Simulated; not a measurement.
# Li2W: one candidate structure, part 3 of 3

Where does Li2W go from the start given, Cu2Sb type (P4/nmm, No. 129)?

DFT PBE, scalar-relativistic, plane waves, PAW. The steps go on from the part before.

### Step 4. The relaxation

Contents of input.yaml:

```yaml
crystal:
  lattice:
    - [3.3537354861, 0.0, 0.0]
    - [0.0, 3.3537354861, 0.0]
    - [0.0, 0.0, 8.5642762614]
  atoms:
    - { symbol: Li, position: [0.0, 0.0, 0.0] }
    - { symbol: Li, position: [0.5, 0.5, 0.0] }
    - { symbol: Li, position: [0.0, 0.5, 0.2489655331] }
    - { symbol: Li, position: [0.5, 0.0, 0.7510344669] }
    - { symbol: W, position: [0.0, 0.5, 0.566345424] }
    - { symbol: W, position: [0.5, 0.0, 0.433654576] }
basis:
  ecutwfc: 420
kpoints:
  mp_grid: { grid: [12, 12, 6] }
hamiltonian:
  xc: pbe
scf:
  occupations: { method: gaussian, width: 0.1 }
output:
  forces: true
  stress: true
  eigenvalues: true
relax:
  adjacent_minimum: "off"
  f_tol: 0.01
  max_steps: 80
  cell: { stress_tol: 0.05 }
```

Command:

```bash
> dft run input.yaml --threads 1 --pin off --max-ram 2560MiB --backend cpu --events-out ev --progress --plain --runs-dir out
```

The program printed:

```text
Warning: RAYON_NUM_THREADS=1 ignored (pool sized by the plan → 1); use --threads N
Engine: dft, aarch64-unknown-linux-gnu
Pseudopotentials: kind: paw
Pseudopotential: Li, paw, valence charge 3, recommended cutoff 420 eV (normal), Li.paw
Pseudopotential: W, paw, valence charge 14, recommended cutoff 420 eV (normal), W.paw
Functional definition: PBE
  parameter kappa = 0.804
  parameter beta = 0.06672455060314922
  exchange = pbe_x(kappa = kappa, mu = beta*pi^2/3)
  correlation = pbe_c(beta = beta)
Crystal: 6 atoms, lattice volume = 96.327 Å³
Basis set: ecut = 420 eV, 1877 PW (Γ), exchange–correlation on 48×48×120 points (8 copies of the dense FFT grid, shifted against one another)
Bands: 26, of which v1, the nominal top of the filled ones, is band 20 counted from 1 (19 counted from 0)
Symmetry: 16 space group operations
Space group: P4/nmm (ITA 129), of the structure as read, at distance tolerance 4.6e-5 Å
k-points: 112 of 864
Non-local potential: Li, projectors of the file, l = 0: 3, l = 1: 2, l = 2: 1
Non-local potential: W, projectors of the file, l = 0: 3, l = 1: 2, l = 2: 2, l = 3: 1
PAW form: soft (Blöchl's): semilocal exchange-correlation on the pseudo side does not see the compensation charge
PAW one-centre angular grid: Li, 110 points (default); XC on 64 Gauss nodes
PAW one-centre angular grid: W, 590 points (default); XC on 64 Gauss nodes
Initial density: superposition of atomic densities (neutral atoms: chi_scale 0, normalization atom), corrected by the library's trained network
Initial wavefunctions: pseudopotential atomic-orbital guess
Functional: x = pbe(κ = 0.804, μ = 0.2195149727645171), c = pbe(β = 0.06672455060314922)
SCF iter   1: F=—  HF=-21585.410451 eV  |F-HF|=—  |Δ(HF+E_count)|=         —  Δρ=1.16e-2  dr2=1.57e0  ethr=1.77e-3  ⟨swp⟩=5.5  Hψ=12560  notcnv=0
preconditioner: auto → Kerker (q_TF=auto, 2.357 Å⁻¹)  [metal: Δε(μ)=0.027 eV  Ē_g=4.114 eV  σ=0.100 eV  W_gap=0.15  n_scr=18 (ndim 8)  ℏωp=15.1 eV  f_vac=0.000  D(μ)=2.66/eV (n_scr^D=18)]
SCF iter   2: F=—  HF=-21585.326536 eV  |F-HF|=—  |Δ(HF+E_count)|=   8.39e-2  Δρ=6.10e-3  dr2=4.76e-1  ethr=1.77e-3  ⟨swp⟩=1.0  Hψ=3808  notcnv=0  defer=1
SCF iter   3: F=—  HF=-21585.289674 eV  |F-HF|=—  |Δ(HF+E_count)|=   3.69e-2  Δρ=1.32e-3  dr2=5.52e-3  ethr=1.19e-3  ⟨swp⟩=1.4  Hψ=2886  notcnv=0  defer=2
SCF iter   4: F=—  HF=-21585.288334 eV  |F-HF|=—  |Δ(HF+E_count)|=   1.34e-3  Δρ=3.99e-4  dr2=3.13e-4  ethr=1.38e-5  ⟨swp⟩=1.7  Hψ=3704  notcnv=0  defer=9
SCF iter   5: F=—  HF=-21585.288279 eV  |F-HF|=—  |Δ(HF+E_count)|=   5.49e-5  Δρ=1.07e-4  dr2=4.28e-5  ethr=7.82e-7  ⟨swp⟩=2.0  Hψ=3294  notcnv=0  defer=9
SCF iter   6: F=—  HF=-21585.288202 eV  |F-HF|=—  |Δ(HF+E_count)|=   7.66e-5  Δρ=2.62e-5  dr2=1.97e-6  ethr=1.07e-7  ⟨swp⟩=1.4  Hψ=2914  notcnv=0  defer=36
SCF iter   7: F=—  HF=-21585.288202 eV  |F-HF|=—  |Δ(HF+E_count)|=   1.83e-7  Δρ=6.90e-6  dr2=1.26e-7  ethr=4.91e-9  ⟨swp⟩=1.7  Hψ=3546  notcnv=0  defer=36
SCF iter   8: F=-21585.288202 eV  HF=-21585.288202 eV  |F-HF|=9.09e-11  |Δ(HF+E_count)|=   5.09e-9  Δρ=1.03e-6  dr2=1.05e-9  ethr=2.50e-10  ⟨swp⟩=7.3  Hψ=9813  notcnv=0
SCF 1 converged in 8 iterations: F = -21585.288202 eV  dr2 = 1.05e-9
relax step   1: F+E_penalty+E_count = -21585.28820214 eV  Δ(F+E_penalty+E_count) = +0.000e0 eV  max|allowed force component| = 1.801e-1 eV/Å  Δτ_max = 0.0000 Å  P = +0.111 GPa  Ω = 96.327 Å³  (8 SCF iters, dr2 threshold 1.00e-7 eV, accepted)
Crystal: 6 atoms, lattice volume = 95.535 Å³
Basis set: ecut = 420 eV, 1869 PW (Γ), exchange–correlation on 48×48×120 points (8 copies of the dense FFT grid, shifted against one another)
Initial density: handed on by an earlier stage of this run
Initial wavefunctions: those handed on with the density
iter 1 solved again at ethr=3.37e-4 eV; its pass at ethr=3.10e-3 eV (dr2=1.35e-1 eV) is discarded
SCF iter   1: F=—  HF=-21585.291468 eV  |F-HF|=—  |Δ(HF+E_count)|=         —  Δρ=4.11e-3  dr2=1.35e-1  ethr=3.37e-4  ⟨swp⟩=1.0  Hψ=11554  notcnv=0
preconditioner: auto → Kerker (q_TF=auto, 2.360 Å⁻¹)  [metal: Δε(μ)=0.020 eV  Ē_g=4.122 eV  σ=0.100 eV  W_gap=0.11  n_scr=18 (ndim 8)  ℏωp=15.2 eV  f_vac=0.000  D(μ)=1.73/eV (n_scr^D=4)]
SCF iter   2: F=—  HF=-21585.284380 eV  |F-HF|=—  |Δ(HF+E_count)|=   7.09e-3  Δρ=2.17e-3  dr2=4.05e-2  ethr=3.37e-4  ⟨swp⟩=1.0  Hψ=2912  notcnv=0
SCF iter   3: F=—  HF=-21585.281362 eV  |F-HF|=—  |Δ(HF+E_count)|=   3.02e-3  Δρ=4.12e-4  dr2=3.98e-4  ethr=1.01e-4  ⟨swp⟩=1.1  Hψ=2924  notcnv=0
SCF iter   4: F=—  HF=-21585.281220 eV  |F-HF|=—  |Δ(HF+E_count)|=   1.42e-4  Δρ=1.08e-4  dr2=3.18e-5  ethr=9.96e-7  ⟨swp⟩=2.3  Hψ=3710  notcnv=0
SCF iter   5: F=—  HF=-21585.281214 eV  |F-HF|=—  |Δ(HF+E_count)|=   5.17e-6  Δρ=2.96e-5  dr2=3.23e-6  ethr=7.94e-8  ⟨swp⟩=1.8  Hψ=3271  notcnv=0
SCF iter   6: F=-21585.281214 eV  HF=-21585.281214 eV  |F-HF|=1.95e-8  |Δ(HF+E_count)|=   3.14e-7  Δρ=7.22e-6  dr2=7.54e-8  ethr=1.50e-9  ⟨swp⟩=5.2  Hψ=10990  notcnv=0
SCF 2 converged in 6 iterations: F = -21585.281214 eV  dr2 = 7.54e-8
relax step   2: F+E_penalty+E_count = -21585.28121410 eV  Δ(F+E_penalty+E_count) = +6.988e-3 eV  max|allowed force component| = 4.735e-1 eV/Å  Δτ_max = 0.0304 Å  P = -0.735 GPa  Ω = 95.535 Å³  energy of the carried Pulay correction = +1.125e-4 eV  (6 SCF iters, dr2 threshold 6.00e-7 eV, rejected (line search))
Crystal: 6 atoms, lattice volume = 95.809 Å³
iter 1 solved again at ethr=7.65e-5 eV; its pass at ethr=3.10e-3 eV (dr2=3.06e-2 eV) is discarded
SCF iter   1: F=—  HF=-21585.292942 eV  |F-HF|=—  |Δ(HF+E_count)|=         —  Δρ=2.25e-3  dr2=3.04e-2  ethr=7.65e-5  ⟨swp⟩=1.0  Hψ=11349  notcnv=0
preconditioner: auto → Kerker (q_TF=auto, 2.359 Å⁻¹)  [metal: Δε(μ)=0.003 eV  Ē_g=4.166 eV  σ=0.100 eV  W_gap=0.02  n_scr=18 (ndim 8)  ℏωp=15.2 eV  f_vac=0.000  D(μ)=2.22/eV (n_scr^D=16)]
SCF iter   2: F=—  HF=-21585.291464 eV  |F-HF|=—  |Δ(HF+E_count)|=   1.48e-3  Δρ=1.20e-3  dr2=8.80e-3  ethr=7.61e-5  ⟨swp⟩=1.0  Hψ=2912  notcnv=0
SCF iter   3: F=—  HF=-21585.290831 eV  |F-HF|=—  |Δ(HF+E_count)|=   6.33e-4  Δρ=2.04e-4  dr2=1.44e-4  ethr=2.20e-5  ⟨swp⟩=1.1  Hψ=2921  notcnv=0
SCF iter   4: F=—  HF=-21585.290808 eV  |F-HF|=—  |Δ(HF+E_count)|=   2.28e-5  Δρ=5.71e-5  dr2=6.65e-6  ethr=3.59e-7  ⟨swp⟩=2.0  Hψ=3331  notcnv=0
SCF iter   5: F=—  HF=-21585.290741 eV  |F-HF|=—  |Δ(HF+E_count)|=   6.76e-5  Δρ=1.35e-5  dr2=4.13e-7  ethr=1.66e-8  ⟨swp⟩=2.0  Hψ=3488  notcnv=0
SCF iter   6: F=—  HF=-21585.290741 eV  |F-HF|=—  |Δ(HF+E_count)|=   3.15e-7  Δρ=3.49e-6  dr2=1.83e-8  ethr=1.03e-9  ⟨swp⟩=1.9  Hψ=3249  notcnv=0
SCF iter   7: F=—  HF=-21585.290741 eV  |F-HF|=—  |Δ(HF+E_count)|=  7.79e-10  Δρ=9.48e-7  dr2=1.57e-9  ethr=4.57e-11  ⟨swp⟩=2.5  Hψ=4621  notcnv=0
SCF iter   8: F=-21585.290741 eV  HF=-21585.290741 eV  |F-HF|=7.28e-12  |Δ(HF+E_count)|=  5.82e-11  Δρ=1.67e-7  dr2=3.73e-11  ethr=1.00e-12  ⟨swp⟩=3.5  Hψ=10588  notcnv=0
SCF 3 converged in 8 iterations: F = -21585.290741 eV  dr2 = 3.73e-11
relax step   3: F+E_penalty+E_count = -21585.29074096 eV  Δ(F+E_penalty+E_count) = -2.539e-3 eV  max|allowed force component| = 1.575e-2 eV/Å  Δτ_max = 0.0147 Å  P = -0.062 GPa  Ω = 95.809 Å³  energy of the carried Pulay correction = +7.352e-5 eV  (8 SCF iters, accepted)
Crystal: 6 atoms, lattice volume = 95.635 Å³
iter 1 solved again at ethr=1.55e-6 eV; its pass at ethr=3.10e-3 eV (dr2=6.18e-4 eV) is discarded
SCF iter   1: F=—  HF=-21585.291011 eV  |F-HF|=—  |Δ(HF+E_count)|=         —  Δρ=2.86e-4  dr2=6.34e-4  ethr=1.55e-6  ⟨swp⟩=2.7  Hψ=12671  notcnv=0
preconditioner: auto → Kerker (q_TF=auto, 2.359 Å⁻¹)  [metal: Δε(μ)=0.016 eV  Ē_g=4.161 eV  σ=0.100 eV  W_gap=0.09  n_scr=18 (ndim 8)  ℏωp=15.2 eV  f_vac=0.000  D(μ)=1.97/eV (n_scr^D=8)]
SCF iter   2: F=—  HF=-21585.290976 eV  |F-HF|=—  |Δ(HF+E_count)|=   3.50e-5  Δρ=1.43e-4  dr2=1.71e-4  ethr=1.55e-6  ⟨swp⟩=1.0  Hψ=2912  notcnv=0
SCF iter   3: F=—  HF=-21585.290963 eV  |F-HF|=—  |Δ(HF+E_count)|=   1.39e-5  Δρ=2.97e-5  dr2=4.08e-6  ethr=4.29e-7  ⟨swp⟩=1.0  Hψ=2916  notcnv=0
SCF iter   4: F=—  HF=-21585.290893 eV  |F-HF|=—  |Δ(HF+E_count)|=   6.97e-5  Δρ=1.07e-5  dr2=2.43e-7  ethr=1.02e-8  ⟨swp⟩=2.0  Hψ=3330  notcnv=0
SCF iter   5: F=—  HF=-21585.290893 eV  |F-HF|=—  |Δ(HF+E_count)|=   6.66e-8  Δρ=2.90e-6  dr2=5.36e-8  ethr=6.08e-10  ⟨swp⟩=2.2  Hψ=4336  notcnv=0
SCF iter   6: F=-21585.290893 eV  HF=-21585.290893 eV  |F-HF|=3.27e-11  |Δ(HF+E_count)|=   3.99e-9  Δρ=6.28e-7  dr2=4.55e-10  ethr=1.05e-10  ⟨swp⟩=3.4  Hψ=7691  notcnv=0
SCF 4 converged in 6 iterations: F = -21585.290893 eV  dr2 = 4.55e-10
relax step   4: F+E_penalty+E_count = -21585.29089278 eV  Δ(F+E_penalty+E_count) = -1.518e-4 eV  max|allowed force component| = 7.418e-3 eV/Å  Δτ_max = 0.0019 Å  P = -0.038 GPa  Ω = 95.635 Å³  energy of the carried Pulay correction = +9.823e-5 eV  (6 SCF iters, dr2 threshold 4.19e-8 eV, accepted)
Crystal: 6 atoms, lattice volume = 95.443 Å³
Basis set: ecut = 420 eV, 1853 PW (Γ), exchange–correlation on 48×48×120 points (8 copies of the dense FFT grid, shifted against one another)
iter 1 solved again at ethr=6.23e-7 eV; its pass at ethr=3.10e-3 eV (dr2=2.49e-4 eV) is discarded
SCF iter   1: F=—  HF=-21585.291090 eV  |F-HF|=—  |Δ(HF+E_count)|=         —  Δρ=2.42e-4  dr2=2.53e-4  ethr=6.23e-7  ⟨swp⟩=2.0  Hψ=13101  notcnv=0
preconditioner: auto → Kerker (q_TF=auto, 2.360 Å⁻¹)  [metal: Δε(μ)=0.014 eV  Ē_g=4.164 eV  σ=0.100 eV  W_gap=0.08  n_scr=18 (ndim 8)  ℏωp=15.2 eV  f_vac=0.000  D(μ)=1.95/eV (n_scr^D=8)]
SCF iter   2: F=—  HF=-21585.291076 eV  |F-HF|=—  |Δ(HF+E_count)|=   1.41e-5  Δρ=1.29e-4  dr2=6.72e-5  ethr=6.23e-7  ⟨swp⟩=1.0  Hψ=2912  notcnv=0
SCF iter   3: F=—  HF=-21585.291002 eV  |F-HF|=—  |Δ(HF+E_count)|=   7.39e-5  Δρ=2.69e-5  dr2=2.18e-6  ethr=1.68e-7  ⟨swp⟩=1.1  Hψ=2923  notcnv=0
SCF iter   4: F=—  HF=-21585.291005 eV  |F-HF|=—  |Δ(HF+E_count)|=   3.27e-6  Δρ=8.44e-6  dr2=1.46e-7  ethr=5.46e-9  ⟨swp⟩=1.2  Hψ=2958  notcnv=0
iter 5 did not close the SCF: its close was put off for the readings that it lacked (scf_convergence_deferred on its scf_iter line)
SCF iter   5: F=-21585.291005 eV  HF=-21585.291005 eV  |F-HF|=3.83e-9  |Δ(HF+E_count)|=   3.52e-8  Δρ=1.75e-6  dr2=6.72e-9  ethr=3.66e-10  ⟨swp⟩=2.2  Hψ=3494  notcnv=0
SCF iter   6: F=-21585.291005 eV  HF=-21585.291005 eV  |F-HF|=4.91e-10  |Δ(HF+E_count)|=   1.11e-9  Δρ=4.96e-7  dr2=7.17e-10  ethr=1.68e-11  ⟨swp⟩=2.1  Hψ=9118  notcnv=0
SCF 5 converged in 6 iterations: F = -21585.291005 eV  dr2 = 7.17e-10
relax step   5: F+E_penalty+E_count = -21585.29100528 eV  Δ(F+E_penalty+E_count) = -1.125e-4 eV  max|allowed force component| = 1.302e-3 eV/Å  Δτ_max = 0.0017 Å  P = -0.014 GPa  Ω = 95.443 Å³  energy of the carried Pulay correction = +1.256e-4 eV  (6 SCF iters, dr2 threshold 3.13e-8 eV, accepted)
Initial wavefunctions: pseudopotential atomic-orbital guess (no wavefunctions were taken with the density)
iter 1 solved again at ethr=1.86e-7 eV; its pass at ethr=3.10e-3 eV (dr2=7.42e-5 eV) is discarded
SCF iter   1: F=—  HF=-21585.290946 eV  |F-HF|=—  |Δ(HF+E_count)|=         —  Δρ=1.64e-5  dr2=4.67e-8  ethr=1.86e-7  ⟨swp⟩=2.9  Hψ=18447  notcnv=0
eigensolver tolerance schedule: the retry pair's looser diagonalisation over-reported the residual by 1587.48 of it (diagonalisation noise at 0.10 of the residual, at the tolerance the schedule requests for it); recorded, not acted on — ethr = c·dr2/N_el stays at c = 1.0e-1
preconditioner: auto → Kerker (q_TF=auto, 2.360 Å⁻¹)  [metal: Δε(μ)=0.014 eV  Ē_g=4.164 eV  σ=0.100 eV  W_gap=0.08  n_scr=18 (ndim 8)  ℏωp=15.2 eV  f_vac=0.000  D(μ)=1.97/eV (n_scr^D=8)]
SCF iter   2: F=—  HF=-21585.290880 eV  |F-HF|=—  |Δ(HF+E_count)|=   6.51e-5  Δρ=8.23e-6  dr2=1.27e-8  ethr=1.17e-10  ⟨swp⟩=2.9  Hψ=5479  notcnv=0
SCF iter   3: F=—  HF=-21585.290880 eV  |F-HF|=—  |Δ(HF+E_count)|=   5.11e-9  Δρ=2.94e-6  dr2=1.46e-9  ethr=3.16e-11  ⟨swp⟩=1.0  Hψ=2975  notcnv=0
iter 4 did not close the SCF: its close was put off for the readings that it lacked (scf_convergence_deferred on its scf_iter line)
SCF iter   4: F=-21585.290880 eV  HF=-21585.290880 eV  |F-HF|=2.18e-11  |Δ(HF+E_count)|=   1.03e-9  Δρ=1.64e-7  dr2=2.11e-11  ethr=3.64e-12  ⟨swp⟩=2.7  Hψ=5245  notcnv=0
iter 5 did not close the SCF: its close was put off for the readings that it lacked (scf_convergence_deferred on its scf_iter line)
SCF iter   5: F=-21585.290880 eV  HF=-21585.290880 eV  |F-HF|=3.64e-12  |Δ(HF+E_count)|=  1.09e-11  Δρ=3.13e-8  dr2=3.79e-12  ethr=1.00e-12  ⟨swp⟩=1.0  Hψ=2912  notcnv=0
iter 6 did not close the SCF: its close was put off for the readings that it lacked (scf_convergence_deferred on its scf_iter line)
SCF iter   6: F=-21585.290880 eV  HF=-21585.290880 eV  |F-HF|=7.28e-12  |Δ(HF+E_count)|=  3.64e-12  Δρ=1.45e-8  dr2=1.11e-12  ethr=1.00e-12  ⟨swp⟩=1.0  Hψ=2912  notcnv=0
iter 7 did not close the SCF: its close was put off for the readings that it lacked (scf_convergence_deferred on its scf_iter line)
SCF iter   7: F=-21585.290880 eV  HF=-21585.290880 eV  |F-HF|=7.28e-12  |Δ(HF+E_count)|=  3.64e-12  Δρ=6.73e-9  dr2=1.83e-13  ethr=1.00e-12  ⟨swp⟩=1.0  Hψ=2912  notcnv=0
SCF iter   8: F=-21585.290880 eV  HF=-21585.290880 eV  |F-HF|=3.64e-12  |Δ(HF+E_count)|=  1.09e-11  Δρ=2.97e-9  dr2=3.40e-14  ethr=1.00e-12  ⟨swp⟩=1.0  Hψ=6272  notcnv=0
SCF 6 converged in 8 iterations: F = -21585.290880 eV  dr2 = 3.40e-14
relax step   6: F+E_penalty+E_count = -21585.29088040 eV  Δ(F+E_penalty+E_count) = +1.249e-4 eV  max|allowed force component| = 1.247e-3 eV/Å  Δτ_max = 0.0000 Å  P = -0.014 GPa  Ω = 95.443 Å³  stress off target by 1.61e-2 GPa  SCF on the basis re-selected at this cell (its energy is not comparable with the rows above)  (8 SCF iters)
basis re-selected at this cell: Δ(F+E_penalty+E_count) = +1.249e-4 eV, ΔP = -0.000 GPa vs the last step (what re-selecting the basis moved, of the pressure what is left beyond the Pulay correction that the steps carried, after the strain that the cell walked since its last selection, with what the two solves' SCF thresholds leave and, on support functions, any second-order correction that the steps lacked; it is no measure of the basis error at this ecutwfc). This SCF's stress stands 1.61e-2 GPa from its target on what of the cell is left free (relax.cell.stress_tol is 5.00e-2 GPa) and its largest allowed force component is 1.25e-3 eV/Å (relax.f_tol is 1.00e-2 eV/Å): within both
SCF converged after 8 iterations
Free energy (F): -21585.290880 eV
Harris-Foulkes:  -21585.290880 eV  (|F-HF|=3.64e-12)
Internal energy: -21585.281022 eV  (E = F + TS)
E sigma→0 (E₀):  -21585.285951 eV
Entropy (-TS):   -0.009858 eV (-1.643 meV/atom)
Fermi energy:    8.467687 eV
--- Per-component energies (eV) ---
  E_band       = -816.337478
  E_kinetic    = 983.146866
  E_local      = -4522.847251  (includes V_loc(G=0)·N_el)
  E_nonlocal   = -127.642492
  E_hartree    = 1839.499279
  E_xc         = -572.487733
  E_vxc        = -527.294720  (∫ρ·V_xc dr)
  E_paw        = -17209.538144  (= ΣΔE_a)
  E_vpaw       = -300.698341  (= ΣTr[D̂ρ^β])
  E_aug_tail   = -0.000108  (compensation charges beyond the density's cutoff)
  E_ewald      = -1975.411439
  E_smearing   = -0.009858  (= −TS)
  E_closure    = 0.000000  (closes the sum)
  Σ components = -21585.290880   (vs F -21585.290880, Δ=0.00e0)
--- Forces (eV/Å), atoms counted from 1 ---
  atom   1  Li     0.00000000     0.00000000     0.00000000
  atom   2  Li     0.00000000     0.00000000    -0.00000000
  atom   3  Li     0.00000000     0.00000000     0.00065863
  atom   4  Li     0.00000000     0.00000000    -0.00065863
  atom   5  W      0.00000000     0.00000000    -0.00124663
  atom   6  W      0.00000000     0.00000000     0.00124663
  max |Σ_I F_I| component: 8.67e-19 eV/Å
--- Stress (GPa, compression-positive) ---
       -0.016069       0.000000       0.000000
        0.000000      -0.016069       0.000000
        0.000000       0.000000      -0.009532
  P = ⅓ Tr σ = -0.0139 GPa (-0.139 kbar)
--- Band table (eV; the first three rows and the last of 112) ---
  k-point 0: bands = ["-65.3425", "-65.1554", "-37.9914", "-37.8274", "-36.9751", "-36.9737", "-29.8253", "-29.8253", "-29.6875", "-29.4439", "-29.0097", "-29.0097", "1.4677", "4.1112", "5.1039", "5.2972", "6.2214", "7.1598", "8.6613", "8.6613", "9.0994", "9.2748", "9.2748", "10.0447", "11.2033", "13.1423"]
  k-point 1: bands = ["-65.3425", "-65.1554", "-37.9914", "-37.8274", "-36.9751", "-36.9738", "-29.8254", "-29.8254", "-29.6875", "-29.4439", "-29.0097", "-29.0097", "1.4697", "4.1111", "4.9757", "5.3775", "6.3194", "7.1598", "8.6623", "8.6623", "9.1235", "9.2709", "9.2709", "10.0455", "10.9506", "13.1423"]
  k-point 2: bands = ["-65.3425", "-65.1554", "-37.9914", "-37.8274", "-36.9748", "-36.9741", "-29.8254", "-29.8254", "-29.6875", "-29.4439", "-29.0097", "-29.0097", "1.4738", "4.1110", "4.8253", "5.4393", "6.5158", "7.1598", "8.6643", "8.6643", "9.1955", "9.2630", "9.2630", "10.0470", "10.4784", "13.1423"]
  k-point 111: bands = ["-65.2415", "-65.2415", "-37.9046", "-37.9046", "-36.9698", "-36.9698", "-30.0702", "-30.0702", "-29.5479", "-29.5479", "-28.9780", "-28.9780", "5.0923", "5.0923", "6.9403", "6.9403", "7.0726", "7.0726", "8.3358", "8.3358", "9.1977", "9.1977", "9.7274", "9.7274", "11.2534", "11.2534"]
--- Relaxed structure (5 steps of the walk, 4 accepted, 1 SCFs on fresh bases) ---
  F+E_penalty+E_count = -21585.29088040 eV   max|allowed force component| = 1.247e-3 eV/Å   (the final SCF, on the basis selected at the relaxed cell)
  cell:  # Å, volume = 95.4430 Å³
    - [3.350856798145621, -2.2016074746573366e-36, 0.0]
    - [-2.2016074746573366e-36, 3.350856798145621, 0.0]
    - [0.0, 0.0, 8.500260084468737]
  atoms:
    - { symbol: Li, position: [-3.424647983729457e-35, 1.719801389209116e-36, 3.3758903905583045e-20] }
    - { symbol: Li, position: [0.5, 0.5, 3.37589039055826e-20] }
    - { symbol: Li, position: [-2.6170890705356115e-35, 0.5, 0.24711791472379452] }
    - { symbol: Li, position: [0.5, 8.000815158494584e-36, 0.7528820852762056] }
    - { symbol: W, position: [6.086601438331393e-35, 0.5, 0.5678429571990119] }
    - { symbol: W, position: [0.5, -1.039358230869857e-35, 0.4321570428009882] }
```

It took 84 s on 1 thread of Arm Neoverse V2, shared host; peak memory 0.5 GiB.

Step by step:

```
step  energy from step 1 (eV/cell)  largest force component (eV/Å)  pressure (GPa)  volume (Å³)
   1                        0.0000                          0.1801            0.11        96.33
   2                        0.0070                          0.4735           -0.74        95.53
   3                       -0.0025                          0.0158           -0.06        95.81
   4                       -0.0027                          0.0074           -0.04        95.63
   5                       -0.0028                          0.0013           -0.01        95.44
   6                       -0.0027                          0.0012           -0.01        95.44
```

Step 1 is the start. Step 6 repeats the geometry before it on a plane-wave basis chosen anew for that cell, so its energy need not be comparable with the rows above. Step 2 was tried and not accepted.

|  | before | after | change |
| --- | --- | --- | --- |
| a (Å) | 3.354 | 3.351 | -0.1 % |
| b (Å) | 3.354 | 3.351 | -0.1 % |
| c (Å) | 8.564 | 8.500 | -0.7 % |
| volume (Å³/atom) | 16.05 | 15.91 | -0.9 % |
| shortest distance (Å) | 2.371 | 2.369 | -0.1 % |
| space group (0.01 Å) | P4/nmm | P4/nmm | same |

The run keeps the 16 symmetry operations of the start, so it could not have lowered the symmetry.

### Step 5. Results

The summary covers parts 1 to 3. Changes of volume or cell count from the first structure of part 1.

Formation energies count from the elements, computed with the same settings in runs not shown here.

| quantity | value |
| --- | --- |
| cell | a = 3.351 Å, b = 3.351 Å, c = 8.500 Å, α = 90.00°, β = 90.00°, γ = 90.00° |
| space group | P4/nmm (No. 129) |
| volume | 15.91 Å³/atom |
| gap on the mesh | none (metal) |
| formation energy from the elements | +0.518 eV/atom |

**Reading.** The space group stayed P4/nmm, and from the first guess the volume went from 12.41 to 15.91 Å³/atom. The formation energy of +0.52 eV/atom is positive, so the elements lie lower than this structure; another structure of the compound can lie lower. The runs treat W without spin-orbit coupling.
